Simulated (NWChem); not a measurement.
```tsv
	SMILES	formula	geometry optimised at
A	[SiH3][SiH2][SiH2][SiH3]	Si4H10	PBE0/def2-SVP
B	FC1=CCC=C1	C5H5F	PBE0/def2-SVP
C	CCOCC	C4H10O	PBE0/def2-SVP
D	C(CC=C)C	C5H10	PBE0/def2-SVP
```

**Question.** Rank by dipole moment, lowest first, as NWChem gives it at B3LYP/6-311++G**. Flexible species stand in one conformer each, which need not be the lowest.

**Answer.** A (0.11 D), D (0.44 D), C (1.26 D), B (2.03 D)
